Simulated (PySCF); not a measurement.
# C₆H₁₁FO: runs on many settings, part 3 of 3

PySCF 2.14.0. Atoms count from 0.

### 5 Spin-spin couplings: LC-wPBE/6-31G in acetonitrile

What the job is given:

```
{"job": {"kind": "j", "xc": "LC-wPBE", "basis": "6-31G", "solvent": "acetonitrile"}, "charge": 0, "multiplicity": 1}
F      0.888347     2.620949     0.519788
C      0.691065     1.317837     0.991661
C      1.472809     0.386481     0.058913
C      0.978842    -1.059805     0.102598
C     -0.214576    -1.304831    -0.822410
C     -1.510205    -0.673300    -0.318139
C     -1.393025     0.827252    -0.051704
O     -0.647406     1.088739     1.134096
H      1.102091     1.316249     2.010834
H      1.396470     0.772872    -0.959713
H      2.522908     0.439597     0.349485
H      0.711657    -1.323588     1.127984
H      1.797066    -1.712204    -0.209212
H     -0.370705    -2.381342    -0.920850
H      0.018328    -0.914128    -1.816319
H     -2.301002    -0.834617    -1.053195
H     -1.810334    -1.153177     0.615490
H     -0.956596     1.351792    -0.907075
H     -2.385538     1.244476     0.140306
```

With the program's defaults for keys left out, this is: LC-wPBE/6-31G indirect spin-spin coupling, non-relativistic, IEF-PCM acetonitrile.

Output:

```text
coarse grid: 15512 points
cycle   1  E = -409.9260665630  dE =  1.620e+00  |g| = 7.590e-01  |ddm| = 3.791e+00
cycle   2  E = -409.9522731939  dE = -2.621e-02  |g| = 7.610e-01  |ddm| = 1.127e+00
cycle   3  E = -410.0497375742  dE = -9.746e-02  |g| = 3.909e-02  |ddm| = 5.388e-01
cycle   4  E = -410.0501972693  dE = -4.597e-04  |g| = 1.885e-02  |ddm| = 7.106e-02
cycle   5  E = -410.0502913358  dE = -9.407e-05  |g| = 2.182e-03  |ddm| = 2.249e-02
cycle   6  E = -410.0502935138  dE = -2.178e-06  |g| = 6.495e-04  |ddm| = 6.345e-03
final grid: 149152 points
cycle   7  E = -409.9821145888  dE = -6.393e-05  |g| = 1.006e-02  |ddm| = 2.738e-02
cycle   8  E = -409.9821176193  dE = -3.031e-06  |g| = 1.014e-02  |ddm| = 1.557e-02
cycle   9  E = -409.9821342686  dE = -1.665e-05  |g| = 5.817e-04  |ddm| = 6.797e-03
cycle  10  E = -409.9821343691  dE = -1.005e-07  |g| = 2.725e-04  |ddm| = 9.358e-04
cycle  11  E = -409.9821343952  dE = -2.607e-08  |g| = 6.682e-05  |ddm| = 4.252e-04
cycle  12  E = -409.9821343961  dE = -8.796e-10  |g| = 1.644e-05  |ddm| = 7.612e-05
converged SCF energy = -409.9821343961

Indirect spin-spin couplings (Hz)
  i      j    bonds     total        FC       PSO       DSO        SD
  0 F    1 C    1   -262.444  -295.294    14.680     1.255    16.916
  0 F    2 C    2     34.861    36.441    -2.184     0.135     0.469
  0 F    3 C    3      9.249     9.701    -0.636    -0.228     0.413
  0 F    4 C    4     -0.494    -0.481     0.178    -0.160    -0.032
  0 F    5 C    4      2.704     2.657     0.323    -0.206    -0.071
  0 F    6 C    3     -0.425    -0.696     0.393     0.008    -0.130
  0 F    7 O    2    -37.609   -17.621   -12.179    -0.045    -7.764
  0 F    8 H    2     63.015    64.297     3.110    -0.238    -4.154
  0 F    9 H    3     17.275    17.888    -0.660     0.891    -0.843
  0 F   10 H    3     -0.771    -1.762     1.625    -0.153    -0.481
  0 F   11 H    4     -2.352    -1.755     0.381    -1.052     0.074
  0 F   12 H    4      2.135     2.284     0.850    -1.155     0.156
  0 F   16 H    5      0.296     0.672     0.671    -1.117     0.069
  0 F   17 H    4      1.772     0.916    -0.002     1.195    -0.337
  0 F   18 H    4      1.260     1.641     0.500    -0.702    -0.180
  1 C    2 C    1     54.804    55.188    -0.714     0.330         -
  1 C    3 C    2     -1.101    -1.098    -0.079     0.076         -
  1 C    4 C    3     -0.033    -0.057     0.009     0.015         -
  1 C    5 C    3      0.357     0.369    -0.008    -0.004         -
  1 C    6 C    2     -2.720    -2.574    -0.166     0.020         -
  1 C    7 O    1     22.051    19.445     2.814    -0.208         -
  1 C    8 H    1    188.591   187.352    -0.293     1.531         -
  1 C    9 H    2     -8.103    -8.294    -0.017     0.208         -
  1 C   10 H    2     -2.688    -2.759    -0.131     0.202         -
  1 C   11 H    3      5.237     4.894    -0.029     0.371         -
  1 C   12 H    3      9.655     9.732     0.169    -0.246         -
  1 C   13 H    4     -0.390    -0.266     0.142    -0.266         -
  1 C   14 H    4     -0.172    -0.152     0.028    -0.048         -
  1 C   16 H    4     -0.160    -0.094     0.037    -0.104         -
  1 C   17 H    3      6.017     5.967    -0.245     0.295         -
  1 C   18 H    3      6.019     6.391     0.070    -0.442         -
  2 C    3 C    1     43.659    43.360     0.044     0.254         -
  2 C    4 C    2     -2.438    -2.364    -0.119     0.045         -
  2 C    5 C    3      0.071     0.033     0.024     0.015         -
  2 C    6 C    3      1.230     1.185    -0.001     0.046         -
  2 C    7 O    2      0.267     0.124     0.160    -0.017         -
  2 C    8 H    2      0.838     0.847    -0.031     0.022         -
  2 C    9 H    1    147.443   145.410     0.818     1.215         -
  2 C   10 H    1    148.869   146.890     0.874     1.105         -
  2 C   11 H    2     -5.316    -5.494     0.142     0.036         -
  2 C   12 H    2     -4.666    -4.789     0.125    -0.002         -
  2 C   13 H    3      9.470     9.682     0.132    -0.344         -
  2 C   14 H    3      4.642     4.510    -0.069     0.201         -
  2 C   15 H    4     -0.455    -0.309     0.123    -0.269         -
  2 C   17 H    4      0.264     0.103    -0.157     0.318         -
  2 C   18 H    4     -0.585    -0.360     0.133    -0.358         -
  3 C    4 C    1     44.237    43.977     0.021     0.239         -
  3 C    5 C    2     -2.795    -2.752    -0.080     0.037         -
  3 C    6 C    3      1.289     1.244     0.014     0.030         -
  3 C    7 O    3     -0.058    -0.076     0.046    -0.027         -
  3 C    8 H    3      0.147     0.142     0.030    -0.025         -
  3 C    9 H    2     -5.622    -5.803     0.157     0.024         -
  3 C   10 H    2     -5.138    -5.240     0.142    -0.040         -
  3 C   11 H    1    142.887   140.888     0.881     1.118         -
  3 C   12 H    1    145.282   143.319     0.944     1.019         -
  3 C   13 H    2     -4.801    -4.881     0.125    -0.046         -
  3 C   14 H    2     -4.795    -4.907     0.125    -0.013         -
  3 C   15 H    3      8.808     9.040     0.142    -0.374         -
  3 C   16 H    3      2.110     2.035    -0.013     0.088         -
  3 C   18 H    4     -0.545    -0.351     0.147    -0.340         -
  4 C    5 C    1     44.332    44.104    -0.009     0.237         -
  4 C    6 C    2     -2.958    -2.919    -0.084     0.045         -
  4 C    7 O    3      0.036     0.038     0.006    -0.008         -
  4 C    9 H    3      5.725     5.547    -0.082     0.260         -
  4 C   10 H    3      7.165     7.369     0.131    -0.335         -
  4 C   11 H    2     -4.970    -5.091     0.129    -0.008         -
  4 C   12 H    2     -5.085    -5.136     0.095    -0.044         -
  4 C   13 H    1    142.698   140.736     0.956     1.006         -
  4 C   14 H    1    144.228   142.280     0.878     1.070         -
  4 C   15 H    2     -4.676    -4.731     0.115    -0.061         -
  4 C   16 H    2     -4.719    -4.811     0.116    -0.024         -
  4 C   17 H    3      3.742     3.607    -0.040     0.174         -
  4 C   18 H    3      7.568     7.798     0.141    -0.371         -
  5 C    6 C    1     46.463    46.593    -0.390     0.260         -
  5 C    7 O    2     -2.260    -2.244     0.011    -0.027         -
  5 C    8 H    4     -0.541    -0.373     0.107    -0.274         -
  5 C   10 H    4     -0.743    -0.574     0.161    -0.331         -
  5 C   11 H    3      3.556     3.419    -0.035     0.172         -
  5 C   12 H    3      8.141     8.362     0.144    -0.365         -
  5 C   13 H    2     -4.797    -4.879     0.125    -0.043         -
  5 C   14 H    2     -4.798    -4.883     0.106    -0.021         -
  5 C   15 H    1    142.916   140.945     0.954     1.017         -
  5 C   16 H    1    146.691   144.733     0.871     1.087         -
  5 C   17 H    2     -2.842    -2.871     0.027     0.003         -
  5 C   18 H    2     -3.701    -3.680     0.019    -0.039         -
  6 C    7 O    1     16.134    18.005    -1.695    -0.176         -
  6 C    8 H    3      7.825     8.251     0.112    -0.538         -
  6 C   10 H    4     -0.292    -0.084     0.145    -0.353         -
  6 C   11 H    4     -0.179    -0.193     0.016    -0.001         -
  6 C   12 H    4     -0.533    -0.360     0.147    -0.320         -
  6 C   13 H    3      9.489     9.704     0.136    -0.351         -
  6 C   14 H    3      2.125     2.076    -0.063     0.113         -
  6 C   15 H    2     -1.165    -1.321     0.134     0.023         -
  6 C   16 H    2     -6.926    -6.991     0.010     0.055         -
  6 C   17 H    1    155.879   154.465     0.162     1.252         -
  6 C   18 H    1    160.093   158.764     0.192     1.137         -
  7 O    8 H    2    -18.054   -18.147     0.145    -0.053         -
  7 O    9 H    3     -0.697    -0.769     0.018     0.054         -
  7 O   10 H    3     -3.387    -3.619     0.018     0.213         -
  7 O   11 H    4     -0.272    -0.169     0.072    -0.175         -
  7 O   15 H    3     -6.967    -7.169     0.009     0.194         -
  7 O   16 H    3     -2.046    -1.872    -0.037    -0.137         -
  7 O   17 H    2     -0.962    -0.467    -0.484    -0.011         -
  7 O   18 H    2    -10.990   -10.307    -0.638    -0.044         -
  8 H    9 H    3      7.179     8.631     0.883    -2.335         -
  8 H   10 H    3      6.984     6.477    -0.246     0.753         -
  8 H   11 H    4      0.281    -0.379    -0.448     1.109         -
  8 H   12 H    4     -1.010    -0.505     0.444    -0.950         -
  8 H   13 H    5     -0.703    -0.020     0.533    -1.216         -
  8 H   14 H    5     -0.719     0.075     0.578    -1.372         -
  8 H   15 H    5     -0.535     0.428     0.618    -1.581         -
  8 H   16 H    5     -0.179     0.240     0.161    -0.581         -
  8 H   17 H    4     -2.325    -0.940     0.628    -2.013         -
  8 H   18 H    4     -1.774    -0.475     0.616    -1.915         -
  9 H   10 H    2    -21.526   -20.857     0.760    -1.430         -
  9 H   11 H    3     10.194    11.629     0.906    -2.341         -
  9 H   12 H    3      0.641     1.067     0.217    -0.643         -
  9 H   13 H    4     -0.809    -0.118     0.494    -1.185         -
  9 H   14 H    4      0.607    -0.759    -1.085     2.450         -
  9 H   15 H    5     -0.334     0.011     0.257    -0.603         -
  9 H   16 H    5     -0.672     0.012     0.495    -1.178         -
  9 H   17 H    5      1.370    -0.226    -1.174     2.769         -
  9 H   18 H    5     -0.546     0.144     0.390    -1.080         -
 10 H   11 H    3      0.591     1.036     0.228    -0.674         -
 10 H   12 H    3      8.420     8.201    -0.298     0.517         -
 10 H   14 H    4     -0.753    -0.190     0.390    -0.953         -
 10 H   15 H    5     -0.951    -0.082     0.652    -1.521         -
 10 H   16 H    5     -0.713     0.016     0.532    -1.261         -
 10 H   17 H    5     -0.652    -0.016     0.415    -1.052         -
 10 H   18 H    5     -1.355    -0.263     0.681    -1.773         -
 11 H   12 H    2    -20.679   -19.746     0.783    -1.716         -
 11 H   13 H    3      1.574     1.862     0.065    -0.353         -
 11 H   14 H    3     10.711    12.269     0.940    -2.497         -
 11 H   15 H    4     -1.178    -0.342     0.574    -1.411         -
 11 H   16 H    4      0.452    -0.464    -0.806     1.722         -
 11 H   17 H    5     -0.669    -0.018     0.402    -1.053         -
 11 H   18 H    5     -0.677     0.044     0.423    -1.143         -
 12 H   13 H    3      5.811     5.790    -0.189     0.211         -
 12 H   14 H    3      1.770     2.057     0.066    -0.353         -
 12 H   15 H    4      0.198     1.063     0.716    -1.580         -
 12 H   16 H    4     -1.173    -0.471     0.485    -1.186         -
 12 H   17 H    5     -0.585     0.012     0.464    -1.061         -
 12 H   18 H    5     -0.917     0.052     0.694    -1.663         -
 13 H   14 H    2    -20.300   -19.327     0.810    -1.782         -
 13 H   15 H    3      2.783     3.001     0.019    -0.238         -
 13 H   16 H    3      4.260     4.300    -0.097     0.056         -
 13 H   17 H    4     -1.263    -0.477     0.582    -1.368         -
 13 H   18 H    4      0.273     1.135     0.717    -1.579         -
 14 H   15 H    3      4.072     4.117    -0.100     0.055         -
 14 H   16 H    3     11.266    12.832     0.953    -2.520         -
 14 H   17 H    4      0.487    -0.437    -0.757     1.682         -
 14 H   18 H    4     -1.209    -0.478     0.482    -1.214         -
 15 H   16 H    2    -20.993   -20.028     0.861    -1.825         -
 15 H   17 H    3      0.673     0.881     0.089    -0.298         -
 15 H   18 H    3      4.052     3.952    -0.120     0.220         -
 16 H   17 H    3      9.707    11.273     0.898    -2.463         -
 16 H   18 H    3      2.501     2.666     0.079    -0.244         -
 17 H   18 H    2    -19.688   -18.847     0.660    -1.501         -
```

Run time: 59 s. Hardware: 1 thread, shared host.

This basis has no tight s functions, so the Fermi-contact terms are rough.

In short: J(F0,C1) -262.4 Hz, J(C1,H8) 188.6 Hz, J(C6,H18) 160.1 Hz.

### 6 Nuclear shieldings: PBE0/MINI

Same as in step 5 but for these lines:

```diff
@@ -1,2 +1,2 @@
-{"job": {"kind": "j", "xc": "LC-wPBE", "basis": "6-31G", "solvent": "acetonitrile"}, "charge": 0, "multiplicity": 1}
+{"job": {"kind": "nmr", "xc": "PBE0", "basis": "MINI", "pop": false, "scf": {"level_shift": 0.1}}, "charge": 0, "multiplicity": 1}
 F      0.888347     2.620949     0.519788
```

Method: GIAO PBE0/MINI NMR shielding, non-relativistic, gas phase.

Output:

```text
final grid: 149152 points
cycle   1  E = -406.6717743956  dE =  1.397e+00  |g| = 5.425e-01  |ddm| = 6.337e+00
cycle   2  E = -406.7274149633  dE = -5.564e-02  |g| = 4.155e-01  |ddm| = 1.466e+00
cycle   3  E = -406.7760230615  dE = -4.861e-02  |g| = 4.926e-02  |ddm| = 5.302e-01
cycle   4  E = -406.7768255432  dE = -8.025e-04  |g| = 1.318e-02  |ddm| = 9.000e-02
cycle   5  E = -406.7768793177  dE = -5.377e-05  |g| = 2.175e-03  |ddm| = 2.373e-02
cycle   6  E = -406.7768812293  dE = -1.912e-06  |g| = 3.973e-04  |ddm| = 4.800e-03
cycle   7  E = -406.7768812903  dE = -6.092e-08  |g| = 1.735e-04  |ddm| = 1.038e-03
cycle   8  E = -406.7768813007  dE = -1.043e-08  |g| = 2.193e-05  |ddm| = 3.125e-04
cycle   9  E = -406.7768813009  dE = -2.181e-10  |g| = 3.905e-06  |ddm| = 5.449e-05
level shift removed, Fock matrix diagonalised once more
converged SCF energy = -406.7768813009

GIAO shielding tensors (ppm)
atom      isotropic    diamagn.    paramagn.     s11        s22        s33       span
  0 F      393.813     457.411     -63.598    332.931    386.026    462.481    129.550
  1 C      137.795     231.981     -94.185    109.324    142.947    161.115     51.792
  2 C      193.088     229.426     -36.338    181.739    193.526    203.999     22.260
  3 C      201.810     227.366     -25.556    197.627    199.332    208.471     10.845
  4 C      194.659     227.554     -32.894    187.446    197.257    199.276     11.830
  5 C      196.853     228.884     -32.031    192.830    197.879    199.850      7.020
  6 C      166.812     230.922     -64.110    141.545    161.059    197.832     56.288
  7 O      344.624     367.334     -22.710    268.525    378.536    386.811    118.286
  8 H       25.791      24.663       1.128     21.761     22.244     33.368     11.607
  9 H       29.620      22.124       7.496     25.355     28.233     35.272      9.917
 10 H       28.540      27.687       0.853     21.001     26.888     37.732     16.731
 11 H       29.922      21.976       7.946     25.615     27.197     36.955     11.340
 12 H       29.053      26.986       2.067     20.845     26.806     39.508     18.663
 13 H       28.782      27.140       1.642     21.407     26.120     38.819     17.413
 14 H       29.903      23.232       6.671     24.959     27.263     37.486     12.527
 15 H       29.134      27.294       1.841     22.084     26.241     39.078     16.994
 16 H       29.295      23.533       5.762     24.074     26.353     37.457     13.383
 17 H       28.463      21.798       6.665     23.919     27.665     33.806      9.887
 18 H       27.378      26.289       1.090     20.305     25.593     36.237     15.933
```

Run time: 20 s. Hardware: 1 thread, shared host.

This run: δ C1 88.9, C6 59.9, C2 33.6, C4 32.1, H8 4.93, H18 3.34 ppm.

### 7 Comparing the runs: NMR shifts

Shifts (ppm) of some atoms, chosen among heavy atoms and hydrogens apart, with basis size and wall time:

| run | C1 | C6 | C2 | H8 | H17 | F0 | O7 | functions | time |
| --- | --- | --- | --- | --- | --- | --- | --- | --- | --- |
| PBE0/pcSseg-1 | 115.7 | 66.8 | 39.9 | 5.84 | 3.96 | -140.5 | 103.9 | 191 | 96 s |
| PBE0/MINI | 88.9 | 59.9 | 33.6 | 4.93 | 2.26 | -154.8 | 31.7 | 51 | 20 s |

### 8 Side by side: spin-spin couplings

Couplings (Hz), with basis size and wall time:

| run | F0–C1 | C1–H8 | C6–H18 | C6–H17 | C5–H16 | C2–H10 | C2–H9 | functions | time |
| --- | --- | --- | --- | --- | --- | --- | --- | --- | --- |
| wB97X-D/pcseg-1 | -206.6 | 169.9 | 147.5 | 141.3 | 133.4 | 133.0 | 132.3 | 167 | 2.2 min |
| mPW1PW91/3-21G | -261.2 | 129.0 | 112.5 | 108.8 | 106.0 | 104.8 | 105.2 | 94 | 47 s |
| LC-wPBE/6-31G in acetonitrile | -262.4 | 188.6 | 160.1 | 155.9 | 146.7 | 148.9 | 147.4 | 94 | 59 s |

### 9 Results

What follows sums up all 3 parts.

| quantity | value |
| --- | --- |
| 13C shifts against TMS (PBE0/pcSseg-1) | 115.7, 66.8, 39.9, 35.1, 34.9, 25.3 ppm |
| 1H shifts against TMS (PBE0/pcSseg-1) | 5.84, 3.98, 3.96, 2.31, 2.03, 1.81, 1.65, 1.64, 1.59, 1.34, 1.27 ppm |
| 19F shifts against CFCl3 (PBE0/pcSseg-1) | -140.5 ppm |
| 17O shifts against H2O (PBE0/pcSseg-1) | 103.9 ppm |
| largest coupling of the table (wB97X-D/pcseg-1) | 1J(F,C) F0–C1, -206.6 Hz |
| range of the shift of O7 | 31.7 to 103.9 ppm |
| range of J(F0,C1), mean over like pairs | -262.4 to -206.6 Hz |
| property runs in this session | 5, of which 0 failed and 1 gave unsound results |

In words: Single values in the summary come from the first run of each kind that ended normally (PBE0/pcSseg-1; wB97X-D/pcseg-1), which need not be the best level. H8 (hydrogen on an sp3 CH bonded to F and O) lies farthest downfield among hydrogen, at 5.84 ppm; its carbon carries F and O, which withdraws density. At PBE0/pcSseg-1: The widest tensor belongs to F0: span 159 ppm, with a paramagnetic part of -162 ppm. Of the pairs tabulated at wB97X-D/pcseg-1, F0–C1 couples most strongly (-206.6 Hz; Fermi contact -232.4 Hz). Couplings across rotatable bonds belong to this one conformer; where others are populated, the observed values are averages. In ppm, O7 moves most: its shift spreads over 72.2 ppm, from 31.7 (PBE0/MINI) to 103.9 (PBE0/pcSseg-1). A minimal basis is unusable for shieldings, so that end is no result. The coupling F0–C1, as a mean over pairs of its kind, runs from -262.4 Hz (LC-wPBE/6-31G in acetonitrile) to -206.6 Hz (wB97X-D/pcseg-1). Couplings from bases without tight functions are rough.
